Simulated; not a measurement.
# CH2AlBrClF: the cost of one run

Computed with an electronic-structure code through its Python package. Level of theory: MP2/cc-pVDZ.

### Step 1. The structure

Bond lengths: F1–C2 1.360 Å, C2–Br3 1.908 Å, C2–Al4 2.035 Å, Al4–Cl5 2.164 Å, C2–H6 1.106 Å, Al4–H7 1.612 Å. Angles: F1–C2–Br3 106.7°, F1–C2–Al4 111.8°, F1–C2–H6 111.4°, Br3–C2–Al4 108.1°, Br3–C2–H6 109.7°, Al4–C2–H6 109.0°, C2–Al4–Cl5 120.4°, C2–Al4–H7 117.3°, Cl5–Al4–H7 122.1°.

No structure file is read: the coordinates are typed or built in the script.

### Step 2. Script

ch2albrclf.py reads:

```python
"""Vertical ionisation energy of CH2AlBrClF."""

import logging
import sys

import dft as az

logging.basicConfig(stream=sys.stdout, format="%(levelname)s:%(name)s:%(message)s")
logger = logging.getLogger("ch2albrclf")
logger.setLevel(logging.INFO)


def single_point(molecule, charge=0, unpaired=0):
    calc = (
        molecule.calculation()
        .basis(gaussian="cc-pVDZ")
        .correlation("MP2")
    )
    if charge:
        calc = calc.charge(charge)
    if unpaired:
        calc = calc.spin("collinear", total=unpaired)
    report = calc.run(threads=1).report
    if report["published_state_doubts"]:
        print("  doubts:", report["published_state_doubts"])
    return report["free_energy_ev"]

GEOMETRY = """
F    -1.40740   -0.98090    0.95240
C    -0.50130   -0.79190   -0.04450
Br    0.85660   -2.11140    0.18970
Al    0.37220    1.04310    0.06770
Cl    1.88370    1.62730   -1.36590
H    -0.96620   -0.90940   -1.04130
H    -0.17630    2.05530    1.19620
"""


def main() -> None:
    system = az.Crystal.molecule()
    for line in GEOMETRY.strip().splitlines():
        symbol, *xyz = line.split()
        system = system.atom(symbol, [float(v) for v in xyz])

    # total-energy differences at one geometry
    parent = single_point(system, 0, 0)
    cation = single_point(system, 1, 1)
    logger.info(f"E(N)   = {parent:.5f} eV")
    logger.info(f"E(N-1) = {cation:.5f} eV  (1 unpaired)")
    logger.info(f"vertical ionisation energy {cation - parent:.3f} eV")


if __name__ == "__main__":
    main()
```

### Step 3. What the engine is handed

The package turns the script's settings into the engine's input (first run):

```yaml
crystal:
  periodic: [false, false, false]
  atoms:
    - { symbol: F, position_ang: [-1.4074, -0.9809, 0.9524] }
    - { symbol: C, position_ang: [-0.5013, -0.7919, -0.0445] }
    - { symbol: Br, position_ang: [0.8566, -2.1114, 0.1897] }
    - { symbol: Al, position_ang: [0.3722, 1.0431, 0.0677] }
    - { symbol: Cl, position_ang: [1.8837, 1.6273, -1.3659] }
    - { symbol: H, position_ang: [-0.9662, -0.9094, -1.0413] }
    - { symbol: H, position_ang: [-0.1763, 2.0553, 1.1962] }
basis:
  gaussian:
    orbitals: cc-pVDZ
correlation:
  method: mp2
```

### Step 4. The run

The run is started by

```
$ python ch2albrclf.py
```

Q: Estimate wall time and peak memory on 1 thread of Arm Neoverse N1, shared host.

About 29 s, with a peak of 0.43 GiB.
